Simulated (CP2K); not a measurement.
**BHCl2O (SMILES OB(Cl)Cl): MP2/ccGRB-D (core potential, ngrids 4)**

What is the energy difference between two shapes of BHCl2O at MP2/ccGRB-D (core potential, ngrids 4)? 

The calculation is run with CP2K 2026.2.

3 further runs of the same task are left out: 2 that didn't finish, 1 set aside as unsound or not needed.

## (1) The structure to begin with

BHCl2O: 5 atoms, total charge 0, spin state singlet. SMILES: `OB(Cl)Cl`. Geometry: relaxed at GFN2-xTB.

Bond lengths: O1–B2 1.328 Å, B2–Cl3 1.721 Å, B2–Cl4 1.750 Å, O1–H5 0.959 Å. Angles: O1–B2–Cl3 118.2°, O1–B2–Cl4 121.9°, Cl3–B2–Cl4 119.9°, B2–O1–H5 119.9°.

## (2) A single-point energy at MP2/ccGRB-D (core potential, ngrids 4)

molecule.pdb

```
HETATM    1 O    MOL A   1       0.734   0.668   0.375  1.00  0.00           O
HETATM    2 B    MOL A   1      -0.150  -0.276   0.072  1.00  0.00           B
HETATM    3 Cl   MOL A   1      -0.343  -1.591   1.165  1.00  0.00          CL
HETATM    4 Cl   MOL A   1      -1.104  -0.212  -1.394  1.00  0.00          CL
HETATM    5 H    MOL A   1       0.862   1.411  -0.218  1.00  0.00           H
END
```

molecule.inp

```
&FORCE_EVAL
  METHOD QUICKSTEP
  &DFT
    BASIS_SET_FILE_NAME BASIS_ccGRB_UZH
    POTENTIAL_FILE_NAME POTENTIAL_UZH
    &QS
      METHOD GAPW_XC
      EPS_DEFAULT 1.0E-10
    &END
    &MGRID
      CUTOFF 320
      REL_CUTOFF 50
      NGRIDS 4
    &END
    &POISSON
      PERIODIC NONE
      POISSON_SOLVER MULTIPOLE
    &END
    &SCF
      SCF_GUESS ATOMIC
      EPS_SCF 5.0E-07
      MAX_SCF 40
      &OT
        MINIMIZER CG
        PRECONDITIONER FULL_SINGLE_INVERSE
      &END
      &OUTER_SCF
        EPS_SCF 5.0E-07
        MAX_SCF 5
      &END
    &END
    &XC
      &XC_FUNCTIONAL NONE
      &END
      # exact exchange
      &HF
        FRACTION 1
        &SCREENING
          EPS_SCHWARZ 1.0E-09
        &END
        &MEMORY
          MAX_MEMORY 1050
        &END
      &END
      &WF_CORRELATION
        &MP2
          METHOD DIRECT_CANONICAL
        &END
        MEMORY 900
      &END
    &END
    # extra output
    &PRINT
      &MOMENTS
        PERIODIC F
        REFERENCE COM
        MAX_MOMENT 1
      &END
      &MO_CUBES
        NLUMO 5
        NHOMO -1
        WRITE_CUBE F
      &END
      &HIRSHFELD OFF
      &END
    &END
  &END
  # atoms, cell and kinds
  &SUBSYS
    &CELL
      ABC 9 10 9.6
      PERIODIC NONE
    &END
    &TOPOLOGY
      COORD_FILE_NAME molecule.pdb
      COORD_FILE_FORMAT PDB
      CONN_FILE_FORMAT OFF
      &CENTER_COORDINATES
      &END
    &END
    &KIND O
      BASIS_SET ccGRB-D-q6
      POTENTIAL GTH-PBE0-q6
    &END
    &KIND B
      BASIS_SET ccGRB-D-q3
      POTENTIAL GTH-PBE0-q3
    &END
    &KIND Cl
      BASIS_SET ccGRB-D-q7
      POTENTIAL GTH-PBE0-q7
    &END
    &KIND H
      BASIS_SET ccGRB-D-q1
      POTENTIAL GTH-PBE0-q1
    &END
  &END
&END

&GLOBAL
  PROJECT_NAME molecule
  RUN_TYPE ENERGY
  PRINT_LEVEL MEDIUM
&END
```

Run with:

```console
OMP_NUM_THREADS=1 cp2k.psmp -i molecule.inp > molecule.out 2>&1
```

The program printed:

```text
CP2K| version string:                                       CP2K version 2026.2
[...]
 GLOBAL| Method name                                                        CP2K
[...]
 GLOBAL| Run type                                                         ENERGY
[...]
 DFT| Spin restricted Kohn-Sham (RKS) calculation                            RKS
 DFT| Multiplicity                                                             1
[...]
 DFT| Charge                                                                   0
[...]
 QS| Method:                                                             GAPW_XC
[...]
 QS| Density cutoff [a.u.]:                                                160.0
[...]
 QS| Relative density cutoff [a.u.]:                                        25.0
[...]
                             - Atoms:                                          5
[...]
                             - Spherical basis functions:                     57
[...]
 Number of electrons:                                                         24
[...]
     1 OT CG       0.80E-01    0.9     0.20559715       -46.2594289952 -4.63E+01
[...]
    26 OT CG       0.12E+00    0.2     0.00000027       -48.6576235134 -1.35E-11
  *** SCF run converged in    26 steps ***
[...]
  Overlap energy of the core charge distribution:               0.00000090378236
  Self energy of the core charge distribution:               -115.83998924704571
  Core Hamiltonian energy:                                     29.90886270873435
  Hartree energy:                                              47.26576381118074
  Exchange-correlation energy:                                  0.00000000000000
  Hartree-Fock Exchange energy:                                -9.99226169003878
[...]
                     Mulliken Population Analysis
 #  Atom  Element  Kind  Atomic population                           Net charge
       1     O        1          6.105751                             -0.105751
       2     B        2          2.909442                              0.090558
       3     CL       3          7.074162                             -0.074162
       4     CL       3          7.099822                             -0.099822
       5     H        4          0.810823                              0.189177
 # Total charge                             24.000000                 -0.000000
[...]
  Dipole moment [Debye]
    X=  0.6628696E+00 Y=  0.1747720E+01 Z= -0.8571101E+00  Total=      2.0563457
[...]
 HOMO - LUMO gap [eV] :   16.251195
[...]
 ENERGY| Total FORCE_EVAL ( QS ) energy [hartree]            -49.178590218564423
[...]
```

Wall time 14 s (1 thread of Arm Neoverse V2, shared host); peak memory 0.53 GiB.

## (3) The distorted shape

molecule.pdb

```
HETATM    1 O    MOL A   1       0.768   0.667   0.385  1.00  0.00           O
HETATM    2 B    MOL A   1      -0.159  -0.267   0.061  1.00  0.00           B
HETATM    3 Cl   MOL A   1      -0.322  -1.570   1.168  1.00  0.00          CL
HETATM    4 Cl   MOL A   1      -1.084  -0.206  -1.412  1.00  0.00          CL
HETATM    5 H    MOL A   1       0.888   1.430  -0.221  1.00  0.00           H
END
```

run.inp

```
&global
  project_name run
  run_type ENERGY
  print_level MEDIUM
&end global

&force_eval
  method QUICKSTEP
  &dft
    basis_set_file_name BASIS_ccGRB_UZH
    potential_file_name POTENTIAL_UZH
    &qs
      method GAPW_XC
      eps_default 1.0E-10
    &end qs
    &mgrid
      cutoff 320
      rel_cutoff 50
      ngrids 4
    &end mgrid
    &poisson
      periodic NONE
      poisson_solver MULTIPOLE
    &end poisson
    &scf
      scf_guess ATOMIC
      eps_scf 5.0E-07
      max_scf 40
      &ot
        minimizer CG
        preconditioner FULL_SINGLE_INVERSE
      &end ot
      &outer_scf
        eps_scf 5.0E-07
        max_scf 5
      &end outer_scf
    &end scf
    &xc
      &xc_functional NONE
      &end xc_functional
      &hf
        fraction 1
        &screening
          eps_schwarz 1.0E-09
        &end screening
        &memory
          max_memory 1050
        &end memory
      &end hf
      &wf_correlation
        &mp2
          method DIRECT_CANONICAL
        &end mp2
        memory 900
      &end wf_correlation
    &end xc
    &print
      &moments
        periodic F
        reference COM
        max_moment 1
      &end moments
      &mo_cubes
        nlumo 5
        nhomo -1
        write_cube F
      &end mo_cubes
      &hirshfeld OFF
      &end hirshfeld
    &end print
  &end dft
  ! atoms, cell and kinds
  &subsys
    ! vacuum box
    &cell
      abc 9 10 9.6
      periodic NONE
    &end cell
    &topology
      coord_file_name molecule.pdb
      coord_file_format PDB
      conn_file_format OFF
      &center_coordinates
      &end center_coordinates
    &end topology
    &kind O
      basis_set ccGRB-D-q6
      potential GTH-PBE0-q6
    &end kind
    &kind B
      basis_set ccGRB-D-q3
      potential GTH-PBE0-q3
    &end kind
    &kind Cl
      basis_set ccGRB-D-q7
      potential GTH-PBE0-q7
    &end kind
    &kind H
      basis_set ccGRB-D-q1
      potential GTH-PBE0-q1
    &end kind
  &end subsys
&end force_eval
```

Run with:

```console
OMP_NUM_THREADS=1 cp2k.psmp run.inp > run.out
```

The program printed:

```text
CP2K| version string:                                       CP2K version 2026.2
[...]
 GLOBAL| Method name                                                        CP2K
[...]
 GLOBAL| Run type                                                         ENERGY
[...]
 DFT| Spin restricted Kohn-Sham (RKS) calculation                            RKS
 DFT| Multiplicity                                                             1
[...]
 DFT| Charge                                                                   0
[...]
 QS| Method:                                                             GAPW_XC
[...]
 QS| Density cutoff [a.u.]:                                                160.0
[...]
 QS| Relative density cutoff [a.u.]:                                        25.0
[...]
                             - Atoms:                                          5
[...]
                             - Spherical basis functions:                     57
[...]
 Number of electrons:                                                         24
[...]
     1 OT CG       0.80E-01    0.9     0.20645487       -46.3212885146 -4.63E+01
[...]
    25 OT CG       0.12E+00    0.3     0.00000039       -48.6569772098 -1.34E-11
  *** SCF run converged in    25 steps ***
[...]
  Overlap energy of the core charge distribution:               0.00000057689692
  Self energy of the core charge distribution:               -115.83998924704571
  Core Hamiltonian energy:                                     29.83093674239948
  Hartree energy:                                              47.32343529719925
  Exchange-correlation energy:                                  0.00000000000000
  Hartree-Fock Exchange energy:                                -9.97136057925943
[...]
                     Mulliken Population Analysis
 #  Atom  Element  Kind  Atomic population                           Net charge
       1     O        1          6.140165                             -0.140165
       2     B        2          2.900750                              0.099250
       3     CL       3          7.069753                             -0.069753
       4     CL       3          7.083715                             -0.083715
       5     H        4          0.805616                              0.194384
 # Total charge                             24.000000                 -0.000000
[...]
  Dipole moment [Debye]
    X=  0.4416316E+00 Y=  0.1699557E+01 Z= -0.9879817E+00  Total=      2.0148546
[...]
 HOMO - LUMO gap [eV] :   16.209430
[...]
 ENERGY| Total FORCE_EVAL ( QS ) energy [hartree]            -49.180180987221483
[...]
```

It took 13 s on 1 thread of Arm Neoverse V2, shared host; peak memory 0.53 GiB.

## (4) Results

At MP2/ccGRB-D (core potential, ngrids 4):

| quantity | value |
| --- | --- |
| first shape: total energy | -49.17859 Eh |
| first shape: dipole moment (of the density that the program reports) | 2.06 D |
| first shape: HOMO energy (Hartree–Fock orbitals) | -12.35 eV |
| first shape: LUMO energy (Hartree–Fock orbitals) | 3.90 eV |
| first shape: HOMO–LUMO gap (Hartree–Fock orbitals) | 16.25 eV |
| first shape: correlation energy | -521.0 mEh |
| distorted shape: total energy | -49.18018 Eh |
| distorted shape: dipole moment (of the density that the program reports) | 2.01 D |
| distorted shape: HOMO energy (Hartree–Fock orbitals) | -12.42 eV |
| distorted shape: LUMO energy (Hartree–Fock orbitals) | 3.79 eV |
| distorted shape: HOMO–LUMO gap (Hartree–Fock orbitals) | 16.21 eV |
| distorted shape: correlation energy | -523.2 mEh |
| energy change with the atoms displaced | -0.043 eV |

In words: With the atoms displaced the energy falls by 0.04 eV (4.2 kJ/mol). The first shape isn't relaxed at this level, so the change isn't measured from a minimum.
